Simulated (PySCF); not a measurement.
**C6H8F3+: runs on many settings**

Which settings matter for C6H8F3+ (`C[C+](C)/C=C\C(F)(F)F`)?

Programs: PySCF 2.14.0, with density-fitted response routines of our own. Each step states its level of theory. These are calculated values for one molecule, in the gas phase or a continuum, unless marked as measured. Atoms are numbered from 0 throughout.

## 1. The starting structure

17 atoms, charge 1, multiplicity 1; geometry from: GFN2-xTB.

Bonds of the start (Å): C0–C1 1.45, C1–C2 1.44, C1–C3 1.44, C3–C4 1.34, C4–C5 1.51, C5–F6 1.32, C5–F7 1.34, C5–F8 1.35, C0–H9 1.09, C0–H10 1.10, C0–H11 1.09, C2–H12 1.10, C2–H13 1.09, C2–H14 1.09, C3–H15 1.09, C4–H16 1.08.

## 2. NMR shieldings: PBE0/pcSseg-1

Job settings and geometry (Å):

```
{"job": {"kind": "nmr", "xc": "PBE0", "basis": "pcSseg-1"}, "charge": 1, "multiplicity": 1}
C     -2.154106    -0.592789    -0.266338
C     -0.877098     0.060727    -0.046481
C     -0.503094     1.191579    -0.862757
C     -0.074599    -0.421176     1.044632
C      1.258753    -0.487931     1.167243
C      2.265648    -0.146447     0.089439
F      3.450134    -0.663901     0.348302
F      2.403341     1.183559    -0.027969
F      1.870303    -0.591300    -1.116932
H     -2.169194    -1.631475     0.064450
H     -2.903996    -0.071971     0.347054
H     -2.501160    -0.493143    -1.294961
H      0.084747     0.809387    -1.713784
H      0.148098     1.907761    -0.361107
H     -1.367259     1.679547    -1.314820
H     -0.650886    -0.842057     1.865150
H      1.713371    -0.878341     2.068968
```

Level: GIAO PBE0/pcSseg-1 NMR shielding, non-relativistic, gas phase.

Started as:

```bash
$ OMP_NUM_THREADS=1 python probes_run.py task.json out
```

One launch serves the whole session: the jobs run in the order shown.

What it wrote:

```text
coarse grid: 14736 points
cycle   1  E = -531.8191164502  dE =  1.652e+00  |g| = 9.314e-01  |ddm| = 3.620e+00
cycle   2  E = -531.6685446096  dE =  1.506e-01  |g| = 1.388e+00  |ddm| = 1.329e+00
cycle   3  E = -531.9739409453  dE = -3.054e-01  |g| = 6.766e-02  |ddm| = 7.604e-01
cycle   4  E = -531.9743913467  dE = -4.504e-04  |g| = 4.547e-02  |ddm| = 7.330e-02
cycle   5  E = -531.9747753266  dE = -3.840e-04  |g| = 1.670e-02  |ddm| = 4.040e-02
cycle   6  E = -531.9748449359  dE = -6.961e-05  |g| = 3.439e-03  |ddm| = 1.662e-02
cycle   7  E = -531.9748479180  dE = -2.982e-06  |g| = 1.043e-03  |ddm| = 3.513e-03
final grid: 145040 points
cycle   8  E = -532.0463491089  dE = -5.515e-05  |g| = 7.698e-03  |ddm| = 3.540e-02
cycle   9  E = -532.0463451706  dE =  3.938e-06  |g| = 9.411e-03  |ddm| = 1.261e-02
cycle  10  E = -532.0463627582  dE = -1.759e-05  |g| = 1.189e-03  |ddm| = 6.781e-03
cycle  11  E = -532.0463629916  dE = -2.333e-07  |g| = 2.500e-04  |ddm| = 8.617e-04
cycle  12  E = -532.0463629988  dE = -7.228e-09  |g| = 1.624e-04  |ddm| = 2.664e-04
cycle  13  E = -532.0463630045  dE = -5.718e-09  |g| = 3.013e-05  |ddm| = 1.388e-04
cycle  14  E = -532.0463630047  dE = -2.167e-10  |g| = 9.516e-06  |ddm| = 3.246e-05
converged SCF energy = -532.0463630047

GIAO shielding tensors (ppm)
atom      isotropic    diamagn.    paramagn.     s11        s22        s33       span
  0 C      137.269     249.573    -112.304    101.830    146.196    163.780     61.951
  1 C     -117.283     263.662    -380.945   -285.513   -222.767    156.431    441.944
  2 C      137.462     252.340    -114.878    100.663    152.163    159.559     58.896
  3 C       38.393     258.814    -220.421    -61.885     39.435    137.629    199.514
  4 C       16.970     257.034    -240.064    -75.752    -10.301    136.963    212.716
  5 C       58.900     243.751    -184.851     43.550     60.031     73.120     29.569
  6 F      245.863     467.829    -221.966    184.367    231.318    321.904    137.537
  7 F      229.447     475.188    -245.741    157.430    223.170    307.742    150.313
  8 F      242.432     478.404    -235.971    174.654    217.895    334.748    160.094
  9 H       27.702      28.543      -0.841     24.259     27.220     31.626      7.366
 10 H       27.705      26.057       1.649     24.127     25.873     33.115      8.988
 11 H       27.493      28.073      -0.580     24.269     27.313     30.896      6.627
 12 H       26.984      29.367      -2.383     21.911     27.681     31.361      9.450
 13 H       27.070      30.498      -3.429     22.877     28.312     30.021      7.144
 14 H       27.441      28.809      -1.368     23.739     27.349     31.235      7.495
 15 H       23.740      31.201      -7.461     21.841     22.168     27.212      5.371
 16 H       23.800      28.506      -4.707     21.742     22.359     27.297      5.555
```

Run time: 51 s. Hardware: 1 thread of Arm Neoverse N1, shared host; peak memory 0.79 GiB.

Shifts follow as δ = σ(reference) − σ, with reference shieldings (ppm) from runs at the same level and on the same kind of geometry: ¹H TMS 31.72, ¹³C TMS 186.9, ¹⁹F CFCl3 170.9. The references are single molecules in the gas phase, so shifts against H2O, NH3, PH3, H3PO4 or CFCl3 are not on the usual liquid scales and can be off by tens of ppm. Atoms listed in one row are averaged.

```csv
atoms,environment,σ (ppm),δ (ppm)
C1,carbocation centre,-117.3,304.2
C4,alkene CH,17.0,170.0
C3,alkene CH,38.4,148.5
C5,CF3 carbon,58.9,128.0
"C0, C2",methyl carbon,137.4,49.6
H15,hydrogen on an alkene CH,23.74,7.98
H16,hydrogen on an alkene CH,23.80,7.92
"H9, H10, H11, H12, H13, H14",hydrogen on a methyl carbon,27.40,4.32
"F6, F7, F8",fluorine of a CF3 group,239.2,-68.3
```

The run also stored atomic charges by several schemes (e):

| atoms | Mulliken | IAO | Hirshfeld | ESP fit |
| --- | --- | --- | --- | --- |
| C0, C2 | -0.17 | -0.44 | -0.08 | -0.54 |
| C1 | -0.26 | 0.32 | 0.22 | 0.60 |
| C3 | -0.03 | -0.15 | 0.00 | -0.29 |
| C4 | -0.12 | -0.06 | 0.04 | -0.09 |
| C5 | 0.85 | 0.81 | 0.28 | 0.60 |
| F6, F7, F8 | -0.24 | -0.26 | -0.06 | -0.16 |

Mayer bond orders: C0–C1 1.16, C1–C2 1.17, C1–C3 1.15, C3–C4 1.76, C4–C5 1.00, C5–F6 1.04, C5–F7 0.98, C5–F8 0.98.

## 3. TDDFT and polarisability: PBE0/def2-SVPD

Same as in step 2 but for these lines:

```diff
@@ -1,2 +1,2 @@
-{"job": {"kind": "nmr", "xc": "PBE0", "basis": "pcSseg-1"}, "charge": 1, "multiplicity": 1}
+{"job": {"kind": "uv", "xc": "PBE0", "basis": "def2-SVPD", "nstates": 6, "ntriplets": 2}, "charge": 1, "multiplicity": 1}
 C     -2.154106    -0.592789    -0.266338
```

Level: TDDFT PBE0/def2-SVPD, vertical, gas phase, core orbitals frozen in the response.

What it wrote:

```text
coarse grid: 14736 points
cycle   1  E = -531.5105362454  dE =  1.580e+00  |g| = 8.842e-01  |ddm| = 7.685e+00
cycle   2  E = -531.3718550792  dE =  1.387e-01  |g| = 1.301e+00  |ddm| = 3.127e+00
cycle   3  E = -531.6581927749  dE = -2.863e-01  |g| = 6.980e-02  |ddm| = 1.879e+00
cycle   4  E = -531.6587876093  dE = -5.948e-04  |g| = 4.010e-02  |ddm| = 1.800e-01
cycle   5  E = -531.6590811466  dE = -2.935e-04  |g| = 1.618e-02  |ddm| = 9.708e-02
cycle   6  E = -531.6591472449  dE = -6.610e-05  |g| = 3.344e-03  |ddm| = 4.774e-02
cycle   7  E = -531.6591502157  dE = -2.971e-06  |g| = 9.675e-04  |ddm| = 9.954e-03
final grid: 145040 points
cycle   8  E = -531.7312037838  dE = -5.391e-05  |g| = 7.684e-03  |ddm| = 2.084e-01
cycle   9  E = -531.7311991125  dE =  4.671e-06  |g| = 9.500e-03  |ddm| = 4.227e-02
cycle  10  E = -531.7312174288  dE = -1.832e-05  |g| = 1.115e-03  |ddm| = 1.824e-02
cycle  11  E = -531.7312176566  dE = -2.278e-07  |g| = 1.988e-04  |ddm| = 1.771e-03
cycle  12  E = -531.7312176609  dE = -4.381e-09  |g| = 1.348e-04  |ddm| = 6.234e-04
cycle  13  E = -531.7312176648  dE = -3.842e-09  |g| = 3.009e-05  |ddm| = 3.298e-04
cycle  14  E = -531.7312176650  dE = -2.228e-10  |g| = 1.077e-05  |ddm| = 1.028e-04
converged SCF energy = -531.7312176650

Static polarisability (au): isotropic 73.440, principal 51.978 69.084 99.259

Singlet excitations
state   eV       nm        f      main configurations
  1   4.3827    282.9   0.18825   H->L 0.93
  2   4.8274    256.8   0.02111   H-1->L 0.93
  3   5.2968    234.1   0.00337   H-2->L 0.85, H-3->L 0.09
  4   5.7054    217.3   0.01008   H-4->L 0.83
  5   5.8556    211.7   0.01889   H-3->L 0.81, H-2->L 0.09
  6   6.2872    197.2   0.02708   H-5->L 0.62, H-6->L 0.25

Triplet excitations (Tamm-Dancoff, eV): 2.6510 4.4136
```

It took 87 s on 1 thread of Arm Neoverse N1, shared host; peak memory 1 GiB.

The orbitals next to the gap, with their largest atomic shares:

```
orbital      eV                      atoms
 HOMO−3  -16.15  F8 31 %, F6 24 %, F7 11 %
 HOMO−2  -15.98  C2 21 %, F7 18 %, F6 13 %
 HOMO−1  -15.46  C4 18 %, F7 15 %, F8 12 %
   HOMO  -14.25   C3 36 %, C4 31 %, C1 8 %
   LUMO   -9.15   C1 38 %, C4 20 %, C3 9 %
 LUMO+1   -5.38  C3 32 %, C4 23 %, C1 16 %
 LUMO+2   -3.64   C0 18 %, C3 13 %, C2 9 %
```

With each of the 6 states as a Gaussian band of 0.4 eV half-width at 1/e, the curve within the window shown has maxima at 282 nm (ε 7,900), 205 nm (ε 1,600) L/(mol cm). Beyond the last state computed it falls off for lack of states. The curve at chosen wavelengths:

| nm | ε (L/mol/cm) |
| --- | --- |
| 188 | 655 |
| 194 | 1191 |
| 199 | 1474 |
| 205 | 1574 |
| 210 | 1520 |
| 216 | 1312 |
| 221 | 1054 |
| 227 | 769 |
| 232 | 651 |
| 238 | 732 |
| 244 | 1108 |
| 249 | 1690 |
| 255 | 2755 |
| 260 | 3923 |
| 266 | 5484 |
| 271 | 6675 |
| 277 | 7639 |
| 283 | 7863 |
| 288 | 7468 |
| 294 | 6462 |
| 299 | 5378 |
| 305 | 4032 |
| 310 | 3015 |
| 316 | 2014 |
| 321 | 1383 |
| 327 | 843 |

Further results of this job:

```csv
property,computed
polarisability (Å³),10.88
HOMO–LUMO gap (eV),5.10
−ε(HOMO) (eV),14.25
```

## 4. TDDFT and polarisability: revPBE/pcSseg-0 in benzene

Same as in step 3 but for these lines:

```diff
@@ -1,2 +1,2 @@
-{"job": {"kind": "uv", "xc": "PBE0", "basis": "def2-SVPD", "nstates": 6, "ntriplets": 2}, "charge": 1, "multiplicity": 1}
+{"job": {"kind": "uv", "xc": "revPBE", "basis": "pcSseg-0", "solvent": "benzene", "nstates": 12, "ntriplets": 0, "tda": false, "scf": {"aux": "def2-universal-jkfit"}}, "charge": 1, "multiplicity": 1}
 C     -2.154106    -0.592789    -0.266338
```

With the program's defaults for keys left out, this is: TDDFT revPBE/pcSseg-0, vertical, IEF-PCM benzene (non-equilibrium linear response), core orbitals frozen in the response.

What it wrote:

```text
final grid: 145040 points
cycle   1  E = -531.1794406177  dE =  1.341e+00  |g| = 8.788e-01  |ddm| = 4.249e+00
cycle   2  E = -530.7781327066  dE =  4.013e-01  |g| = 1.771e+00  |ddm| = 2.525e+00
cycle   3  E = -531.3414324549  dE = -5.633e-01  |g| = 1.039e-01  |ddm| = 1.549e+00
cycle   4  E = -531.3431185377  dE = -1.686e-03  |g| = 6.525e-02  |ddm| = 1.619e-01
cycle   5  E = -531.3437731876  dE = -6.546e-04  |g| = 3.420e-02  |ddm| = 8.799e-02
cycle   6  E = -531.3441145087  dE = -3.413e-04  |g| = 6.268e-03  |ddm| = 4.586e-02
cycle   7  E = -531.3441227660  dE = -8.257e-06  |g| = 1.803e-03  |ddm| = 7.557e-03
cycle   8  E = -531.3441233315  dE = -5.655e-07  |g| = 1.384e-04  |ddm| = 1.848e-03
cycle   9  E = -531.3441233365  dE = -5.016e-09  |g| = 8.876e-05  |ddm| = 3.116e-04
cycle  10  E = -531.3441233383  dE = -1.785e-09  |g| = 1.952e-05  |ddm| = 1.103e-04
cycle  11  E = -531.3441233384  dE = -9.686e-11  |g| = 7.330e-06  |ddm| = 2.991e-05
converged SCF energy = -531.3441233384

Static polarisability (au): isotropic 70.895, principal 42.825 66.824 103.036

Singlet excitations
state   eV       nm        f      main configurations
  1   3.8335    323.4   0.03635   H-1->L 0.59, H->L 0.36
  2   4.0295    307.7   0.01508   H-2->L 0.79, H-1->L 0.12
  3   4.0695    304.7   0.15272   H->L 0.44, H-1->L 0.28, H-2->L 0.20
  4   4.4182    280.6   0.01185   H-3->L 0.92
  5   4.7187    262.8   0.00888   H-4->L 0.89
  6   4.9555    250.2   0.04415   H-5->L 0.87
  7   5.0752    244.3   0.00031   H-6->L 0.94
  8   5.5075    225.1   0.05425   H-7->L 0.59, H-9->L 0.32
  9   5.5880    221.9   0.00705   H-8->L 0.91, H-9->L 0.08
 10   5.9348    208.9   0.14547   H-9->L 0.56, H-7->L 0.31
 11   6.0650    204.4   0.05630   H-10->L 0.96
 12   6.7718    183.1   0.01267   H-11->L 0.95
```

It took 24 s on 1 thread of Arm Neoverse N1, shared host; peak memory 0.71 GiB.

Key values: HOMO -10.72 eV, LUMO -7.57 eV; lowest singlet 3.83 eV.

## 5. TDDFT and polarisability: WP04/pcseg-1 in benzene

Same as in step 4 but for these lines:

```diff
@@ -1,2 +1,2 @@
-{"job": {"kind": "uv", "xc": "revPBE", "basis": "pcSseg-0", "solvent": "benzene", "nstates": 12, "ntriplets": 0, "tda": false, "scf": {"aux": "def2-universal-jkfit"}}, "charge": 1, "multiplicity": 1}
+{"job": {"kind": "uv", "xc": "WP04", "basis": "pcseg-1", "solvent": "benzene", "nstates": 6, "ntriplets": 5, "tda": false}, "charge": 1, "multiplicity": 1}
 C     -2.154106    -0.592789    -0.266338
```

Method: TDDFT WP04/pcseg-1, vertical, IEF-PCM benzene (non-equilibrium linear response), core orbitals frozen in the response.

What it wrote:

```text
coarse grid: 14736 points
cycle   1  E = -543.1189975576  dE =  1.527e+00  |g| = 1.188e+00  |ddm| = 4.227e+00
cycle   2  E = -542.7241198296  dE =  3.949e-01  |g| = 1.969e+00  |ddm| = 1.988e+00
cycle   3  E = -543.3632268425  dE = -6.391e-01  |g| = 1.275e-01  |ddm| = 1.260e+00
cycle   4  E = -543.3658477936  dE = -2.621e-03  |g| = 7.768e-02  |ddm| = 1.699e-01
cycle   5  E = -543.3669864244  dE = -1.139e-03  |g| = 3.843e-02  |ddm| = 9.284e-02
cycle   6  E = -543.3674012340  dE = -4.148e-04  |g| = 4.632e-03  |ddm| = 3.966e-02
cycle   7  E = -543.3674059358  dE = -4.702e-06  |g| = 1.867e-03  |ddm| = 5.497e-03
final grid: 145040 points
cycle   8  E = -543.4676499204  dE = -7.278e-05  |g| = 9.258e-03  |ddm| = 4.902e-02
cycle   9  E = -543.4676366675  dE =  1.325e-05  |g| = 1.274e-02  |ddm| = 1.686e-02
cycle  10  E = -543.4676691226  dE = -3.246e-05  |g| = 1.504e-03  |ddm| = 9.659e-03
cycle  11  E = -543.4676695624  dE = -4.398e-07  |g| = 2.396e-04  |ddm| = 1.196e-03
cycle  12  E = -543.4676695644  dE = -1.971e-09  |g| = 2.066e-04  |ddm| = 3.464e-04
cycle  13  E = -543.4676695749  dE = -1.049e-08  |g| = 3.972e-05  |ddm| = 2.126e-04
cycle  14  E = -543.4676695753  dE = -3.811e-10  |g| = 1.487e-05  |ddm| = 4.739e-05
converged SCF energy = -543.4676695753

Static polarisability (au): isotropic 72.602, principal 45.320 68.295 104.190

Singlet excitations
state   eV       nm        f      main configurations
  1   4.2187    293.9   0.24774   H->L 0.96
  2   4.9265    251.7   0.01541   H-1->L 0.97
  3   5.2062    238.1   0.00081   H-2->L 0.98
  4   5.6290    220.3   0.01295   H-4->L 0.76, H-3->L 0.22
  5   5.7857    214.3   0.03039   H-3->L 0.61, H-5->L 0.21, H-4->L 0.17
  6   6.1542    201.5   0.08489   H-5->L 0.61, H-6->L 0.22, H-3->L 0.12

Triplet excitations (Tamm-Dancoff, eV): 2.6209 4.5985 4.9149 5.2890 5.3895
```

It took 51 s on 1 thread of Arm Neoverse N1, shared host; peak memory 0.89 GiB.

This run: HOMO -12.96 eV, LUMO -8.83 eV; lowest singlet 4.22 eV.

(Continued in part 2 of 2.)
